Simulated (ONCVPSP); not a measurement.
# Pseudopotential generation for Cu: ONCV, PBEsol

Task: generate the file, and judge it by its errors in other configurations, its logarithmic derivatives, its ghosts and its cutoff.

The numbers are computed with ONCVPSP 4.0.1.1 (patched build) (PBEsol, scalar-relativistic, spin-unpolarised reference atom).

### 1 The design

The settings as typed:

* element: copper (Cu, Z = 29)
* type: optimised norm-conserving Vanderbilt (ONCV)
* frozen core: [Ar]
* valence charge: 11
* reference configuration: 3d10 4s1
* partial waves: 4s: rc 2.20 bohr, ncon 4, nbas 7, qcut 3.8 1/bohr, 1 projector; p scattering state at 0.19 Ha: rc 1.80 bohr, ncon 4, nbas 7, qcut 4.4 1/bohr, 2 projectors, debl 1.4 Ha; 3d: rc 1.00 bohr, ncon 3, nbas 7, qcut 17.6 1/bohr, 2 projectors, debl 2.5 Ha
* local potential: polynomial inside 0.95 bohr (lpopt 5, dvloc0 0 Ha)
* core correction: Teter function, fcfact 2, rcfact 1.65

An earlier all-electron run gives the scale for the radii.

All-electron outer shells of the reference configuration (PBEsol, scalar-relativistic, ld1.x):

| shell | level (eV) | outermost node (bohr) | outermost maximum (bohr) |
| --- | --- | --- | --- |
| 3p | -72.00 | 0.26 | 0.62 |
| 3d | -5.06 | – | 0.60 |
| 4s | -4.61 | 0.89 | 2.27 |
| 4p | -0.64 | 0.98 | 3.56 |

### 2 The generation run

Cu.dat reads:

```
# ATOM AND REFERENCE CONFIGURATION
# atsym  z   nc   nv     iexc    psfile
  Cu 29.00    5    2  -116133      upf
#
#   n    l    f
    1    0    2.00
    2    0    2.00
    2    1    6.00
    3    0    2.00
    3    1    6.00
    3    2   10.00
    4    0    1.00
#
# PSEUDOPOTENTIAL AND OPTIMIZATION
# lmax
    2
#
#   l,   rc,      ep,       ncon, nbas, qcut
    0    2.20    0.00    4    7    3.80
    1    1.80    0.19    4    7    4.40
    2    1.00    0.00    3    7   17.60
#
# LOCAL POTENTIAL
# lloc, lpopt,  rc(5),   dvloc0
    4    5    0.95    0.00
#
# VANDERBILT-KLEINMAN-BYLANDER PROJECTORs
# l, nproj, debl
    0    1    3.70
    1    2    1.40
    2    2    2.50
#
# MODEL CORE CHARGE
# icmod, fcfact, rcfact
    3    2.00    1.65
#
# LOG DERIVATIVE ANALYSIS
# epsh1, epsh2, depsh
   -2.00    5.00    0.02
#
# OUTPUT GRID
# rlmax, drl
    6.00    0.01
#
# TEST CONFIGURATIONS
# ncnf
    4
# nvcnf
#   n    l    f
    2
    3    2   10.00
    4    0    0.00
#
    2
    3    2    9.00
    4    0    0.00
#
    2
    3    2    8.00
    4    0    0.00
#
    2
    3    2   10.00
    4    0    0.50
#
```

On the command line:

```
$ oncvpsp.x < Cu.dat > Cu.out
```

The output, Cu.out (without the consistency checks and plot data):

```text
ONCVPSP  (Optimized Norm-Conservinng Vanderbilt PSeudopotential)
scalar-relativistic version 4.0.1.1, modified

#   n    l    f        energy (Ha)
    1    0    2.00    -3.2497347E+02
    2    0    2.00    -3.9007500E+01
    2    1    6.00    -3.3677990E+01
    3    0    2.00    -4.2042910E+00
    3    1    6.00    -2.6459231E+00
    3    2   10.00    -1.8594224E-01
    4    0    1.00    -1.6936025E-01

Reference configufation results
  iterations    41
  all-electron total energy (Ha)   -1.65349048D+03

Begin loop to  construct optimized pseudo wave functions
and semi-local pseudopoentials for all angular momenta

Calculating optimized projector #   1

 for l=   0

    Fraction of norm inside rc  0.312131
    Optimizing pswf for qcut=   3.79 a_B^-1,  ecut=   7.19 Ha
    Residual kinetic energy error=  8.71D-05 Ha

    Energy error per electron        Cutoff
         Ha          eV             Ha
         0.01000     0.27211        3.24
         0.00100     0.02721        5.30
         0.00010     0.00272        7.33
         0.00001     0.00027       20.67

   Wellstate for l =  1  n =  4
     eigenvalue =   0.1900
     asymptotic potential =   0.6900
     half-point radius =  3.5863

   Wellstate for l =  1  n =  5
     eigenvalue =   1.5900
     asymptotic potential =   2.0900
     half-point radius =  3.3815

Calculating optimized projector #   1

 for l=   1

    Fraction of norm inside rc  0.155733
    Optimizing pswf for qcut=   4.39 a_B^-1,  ecut=   9.65 Ha
    Residual kinetic energy error=  9.42D-04 Ha

    Energy error per electron        Cutoff
         Ha          eV             Ha
         0.01000     0.27211        1.62
         0.00100     0.02721        8.91
         0.00010     0.00272       41.38
         0.00001     0.00027       49.84

Calculating optimized projector #   2

 for l=   1

    Fraction of norm inside rc  0.212240
    Optimizing pswf for qcut=   4.39 a_B^-1,  ecut=   9.65 Ha
    Residual kinetic energy error=  3.36D-02 Ha

    Energy error per electron        Cutoff
         Ha          eV             Ha
         0.01000     0.27211       14.52
         0.00100     0.02721       52.42
         0.00010     0.00272       63.92
         0.00001     0.00027       85.66

   Wellstate for l =  2  n =  5
     eigenvalue =   2.3141
     asymptotic potential =   2.8141
     half-point radius =  3.3061

Calculating optimized projector #   1

 for l=   2

    Fraction of norm inside rc  0.596907
    Optimizing pswf for qcut=  17.58 a_B^-1,  ecut= 154.59 Ha
    Residual kinetic energy error=  9.04D-06 Ha

    Energy error per electron        Cutoff
         Ha          eV             Ha
         0.01000     0.27211       86.77
         0.00100     0.02721      105.05
         0.00010     0.00272      120.36
         0.00001     0.00027      143.36

Calculating optimized projector #   2

 for l=   2

    Fraction of norm inside rc  0.056632
    Optimizing pswf for qcut=  17.58 a_B^-1,  ecut= 154.59 Ha
    Residual kinetic energy error=  3.15D-08 Ha

    Energy error per electron        Cutoff
         Ha          eV             Ha
         0.01000     0.27211       76.69
         0.00100     0.02721       98.45
         0.00010     0.00272      115.92
         0.00001     0.00027      129.98

Construct Vanderbilt / Kleinmman-Bylander projectors

B matrix Hermiticity error, ll=   1
   1   2    6.7903E-05

  Orthonormal projector coefficients -1.1679E+01  2.8843E+00

B matrix Hermiticity error, ll=   2
   1   2   -2.7878E-04

  Orthonormal projector coefficients -1.8989E+01 -4.4955E+00

Model core correction analysis
  based on d2Exc/dn_idn_j

d2excae - all-electron derivatives

   -2.463616D-02   -7.531538D-03
   -7.528075D-03   -3.748604D-02

d2excps - pseudofunction derivatives with no core correction

   -4.047721D-02   -7.908791D-03
   -7.905010D-03   -3.793225D-02

rms 2nd derivative error    7.928152E-03

rmatch, rhocmatch    0.9114    8.8183

Teter function model core charge with specified parameters

d2excps - pseudofunction derivatives with core correction

   -3.214112D-02   -7.383346D-03
   -7.379979D-03   -3.754498D-02

rms 2nd derivative error    3.754057E-03

Pseudoatom total energy  -50.121159

Diagnostic tests using Vanderbilt-Kleinman-Bylander pseudopotentials
  1 or more projectors used as specified by nproj input data

   l    rcore       rmatch      e in        delta e   norm test  slope test

   0   2.2090325   2.2761035  -0.1693602  -0.0000005   0.9999999   1.0002063

   1   1.8024813   1.8572085   0.1900000   0.0000050   1.0001696   1.0001696
run_diag: lschvkbbe ERROR   2   2   1  60  1.59000000E+00  1.38100000E+00
   1   1.8024813   1.8572085   1.5900000  -0.2090000   0.0951824   0.1368022

   2   1.0029254   1.0333764  -0.1859422  -0.0000026   1.0001367   1.0001376
   2   1.0029254   1.0333764   2.3140578  -0.0000057   1.0003943   1.0003943

 Testing for bound ghosts
   n   l    E NL Schr. Eq   E Basis Diag.   E Cutoff

       0                       -5.101814     25.58  WARNING - GHOST(-)
   1   0       -0.169361       -0.162244     25.58

       1                       -1.687552     67.51  WARNING - GHOST(-)
   2   1       -0.023360        0.070598     67.51

   3   2       -0.185945       -0.161027    256.30

 Testing for highly-localized positive-energy ghosts
       l    <radius>/rc     E Basis Diag.   E Cutoff

Test configuration 0

   n   l     f        eae           eps        diff
   1   0  2.0000 -324.97347039
   2   0  2.0000  -39.00749990
   2   1  6.0000  -33.67798976
   3   0  2.0000   -4.20429104
   3   1  6.0000   -2.64592314
   3   2 10.0000   -0.18594224   -0.18594480   -2.56D-06
   4   0  1.0000   -0.16936025   -0.16936079   -5.40D-07

    Total energies and differences
      AE_ref= -1.65349048D+03  AE_tst= -1.65349048D+03  dif=  0.00D+00
      PS_ref= -5.01211593D+01  PS_tst= -5.01211593D+01  dif=  5.97D-13
      PSP excitation error= -5.97D-13

Test configuration 1

   n   l     f        eae           eps        diff
   1   0  2.0000 -325.28907822
   2   0  2.0000  -39.31314948
   2   1  6.0000  -33.98450218
   3   0  2.0000   -4.51954537
   3   1  6.0000   -2.96243084
   3   2 10.0000   -0.50135177   -0.50008799    1.26D-03

    Total energies and differences
      AE_ref= -1.65349048D+03  AE_tst= -1.65319260D+03  dif=  2.98D-01
      PS_ref= -5.01211593D+01  PS_tst= -4.98227045D+01  dif=  2.98D-01
      PSP excitation error= -5.77D-04

Test configuration 2

   n   l     f        eae           eps        diff
   1   0  2.0000 -325.91458699
   2   0  2.0000  -39.95090070
   2   1  6.0000  -34.62084051
   3   0  2.0000   -5.14282741
   3   1  6.0000   -3.58067272
   3   2  9.0000   -1.08797326   -1.09275958   -4.79D-03

    Total energies and differences
      AE_ref= -1.65349048D+03  AE_tst= -1.65240935D+03  dif=  1.08D+00
      PS_ref= -5.01211593D+01  PS_tst= -4.90385704D+01  dif=  1.08D+00
      PSP excitation error= -1.46D-03

Test configuration 3

psatom: WARNING lschvkbb convergence error n,l,iter=   3   2   3
ea(ii),et,emin,emax -1.859448E-01 -2.045393E-01 -2.045393E-01 -2.045393E-01
run_config: WARNING for fully non-local PS atom, stg. 1
 WARNING no output for configuration 4

Test configuration 4

   n   l     f        eae           eps        diff
   1   0  2.0000 -325.12316888
   2   0  2.0000  -39.15283676
   2   1  6.0000  -33.82370859
   3   0  2.0000   -4.35395164
   3   1  6.0000   -2.79618779
   3   2 10.0000   -0.33606044   -0.33543047    6.30D-04
   4   0  0.5000   -0.29626268   -0.29683487   -5.72D-04

    Total energies and differences
      AE_ref= -1.65349048D+03  AE_tst= -1.65337449D+03  dif=  1.16D-01
      PS_ref= -5.01211593D+01  PS_tst= -5.00050817D+01  dif=  1.16D-01
      PSP excitation error= -9.28D-05
```

Wall time 4.7 s (1 thread of Neoverse-N1, shared host).

Partial waves on a coarse radial grid (AE all-electron, PS pseudo):

```
r (bohr)    4s AE   4s PS   3d AE   3d PS
   0.110   0.1090  0.0044  0.1268  0.0411
   0.220   0.1035  0.0112  0.4452  0.2632
   0.330  -0.0866  0.0227  0.7271  0.6218
   0.440  -0.2218  0.0403  0.8967  0.9181
   0.550  -0.2533  0.0649  0.9648  1.0327
   0.660  -0.2066  0.0969  0.9646  1.0083
   0.770  -0.1163  0.1358  0.9257  0.9384
   0.880  -0.0086  0.1808  0.8682  0.8693
   0.990   0.1006  0.2308  0.8037  0.8036
   1.100   0.2027  0.2842  0.7386  0.7385
   1.210   0.2934  0.3392  0.6763  0.6762
   1.320   0.3715  0.3937  0.6182  0.6181
   1.430   0.4369  0.4453  0.5648  0.5647
   1.540   0.4903  0.4921  0.5161  0.5161
   1.650   0.5329  0.5323  0.4720  0.4720
   1.760   0.5657  0.5649  0.4321  0.4321
   1.870   0.5901  0.5897  0.3961  0.3960
   1.980   0.6071  0.6070  0.3634  0.3634
   2.090   0.6177  0.6177  0.3339  0.3338
   2.200   0.6229  0.6229  0.3071  0.3070
   2.310   0.6235  0.6235  0.2827  0.2827
   2.420   0.6201  0.6201  0.2605  0.2605
   2.530   0.6134  0.6134  0.2403  0.2402
   2.640   0.6039  0.6039  0.2218  0.2217
   2.750   0.5922  0.5922  0.2049  0.2048
   2.860   0.5786  0.5786  0.1893  0.1893
```

Densities times 4π (e/bohr³); a dash where the program caps the true core:

```
r (bohr)  pseudo valence  true core  model core
   0.110           1.396          –       17.34
   0.330            35.5      125.9       15.14
   0.550           35.28      42.23       11.49
   0.770           14.89         18       7.526
   0.990           6.644      5.787       4.197
   1.210           3.202      1.706       1.948
   1.430           1.657     0.4938       0.725
   1.650          0.9224     0.1437      0.2018
   1.870           0.548     0.0424     0.03595
   2.090          0.3425    0.01272    0.002407
   2.310          0.2226   0.003874   7.319e-05
   2.530          0.1489   0.001197   0.0003667
   2.750          0.1019  0.0003746    0.000123
```

### 3 The configuration tests of the same run

1 test gave no usable energy difference (3d8 4s0).

Energies count from the reference configuration 3d10 4s1; the error is all-electron less pseudo.

```csv
valence configuration,charge,ΔE all-electron (eV),error AE − PS (meV)
3d10 4s0,+1,8.106,-16
3d9 4s0,+2,29.419,-40
3d10 4s0.5,+0.5,3.156,-2.5
```

### 4 Logarithmic derivatives

Taken from the files of the generation run. The phase is arctan(r·R′/R) of the radial function R, unwrapped, with energies in Ha. A pole is an energy at which the radial function vanishes at the test radius. The pseudo phase is shifted by a multiple of π to meet the all-electron one at the reference energy. Levels narrower than the energy grid can be missing from the poles. The last column is the largest difference on the grid between −0.5 and +0.5 Ha.

| channel | radius (bohr) | reference (Ha) | poles AE | poles PS | window around the reference with phases within 0.05 rad (Ha) | largest difference near zero (rad) |
| --- | --- | --- | --- | --- | --- | --- |
| s | 2.24 | -0.17 | 1.23 | 1.15, 4.67 | below 1.8 | 0.004 |
| p | 1.82 | 0.19 | 3.58 | -1.66, 3.62 | above -1.4 | 0.002 |
| d | 1.01 | -0.19 | 1.93 | 1.93 | the whole range | 0.000 |

Phases (rad) along the scan:

```
E (Ha)    s AE    s PS    p AE    p PS
 -1.98   1.227   1.224   1.269   4.220
 -1.62   1.159   1.156   1.204   1.421
 -1.26   1.043   1.039   1.130   1.165
 -0.90   0.803   0.798   1.030   1.042
 -0.54   0.193   0.189   0.874   0.879
 -0.18  -0.744  -0.744   0.607   0.608
  0.18  -1.201  -1.203   0.139   0.139
  0.54  -1.394  -1.400  -0.456  -0.456
  0.90  -1.501  -1.512  -0.888  -0.888
  1.26  -1.576  -1.595  -1.131  -1.131
  1.62  -1.640  -1.677  -1.274  -1.274
  1.98  -1.706  -1.787  -1.366  -1.366
  2.34  -1.791  -2.021  -1.431  -1.431
  2.70  -1.929  -3.013  -1.481  -1.480
  3.06  -2.247  -4.210  -1.521  -1.520
  3.42  -3.184  -4.479  -1.556  -1.554
  3.78  -4.067  -4.585  -1.588  -1.584
  4.14  -4.360  -4.648  -1.619  -1.613
  4.50  -4.485  -4.693  -1.650  -1.643
  4.86  -4.554  -4.733  -1.685  -1.676
```

### 5 Plane-wave cutoff and ghosts

From the same output: the cutoffs (Ha) at which the residual kinetic energy of the hardest occupied pseudo-wave falls to 1 and 0.1 mHa per electron are 105 Ha and 120 Ha.

The program's own ghost test: GHOST(-) flagged for s at -138.8 eV, p at -45.9 eV; no localised positive-energy state flagged.

Cutoff (Ha) at which the first wave of each channel reaches a given error (Ha per electron):

```
  error     s     p      d
1.0e-02   3.2   1.6   86.8
3.2e-03   4.4   3.3   96.3
1.0e-03   5.3   8.9  105.0
3.2e-04   6.2  33.6  113.0
1.0e-04   7.3  41.4  120.4
3.2e-05  11.6  45.5  127.5
1.0e-05  20.7  49.8  143.4
```

### 6 Summary of results

```
                                                quantity                                   value
  cutoffs for 1 and 0.1 mHa per electron, occupied waves                       105 Ha and 120 Ha
                                            bound ghosts         s at -138.83 eV, p at -45.92 eV
                                          GHOST(+) flags                      none at low energy
                            largest test error (AE − PS)  -40 meV, for 3d9 4s0 (1 test unsolved)
largest phase difference near zero energy, channels read                               0.004 rad
 rms error of d²Exc/dn², without and with the model core                       7.93 and 3.75 mHa
```

What this shows: It has a bound ghost (s, p), a state that the atom doesn't have, and that rules the file out. By total energies transferability is fair where solved: the largest error is 40 meV on 29.4 eV, for 3d9 4s0. Of the tests 1 gave no usable energy difference, which is a warning in itself. By its cutoff, 105 Ha for the looser tolerance, it is very hard. At the looser tolerance the 3d wave is the slowest; 4s needs 5 Ha. Near zero energy the phases of the channels with partial waves agree within 0.004 rad. The pseudo curves have a pole with no partner nearby in the atom's: p at -1.66 Ha. All of this concerns the isolated atom, not yet a solid.
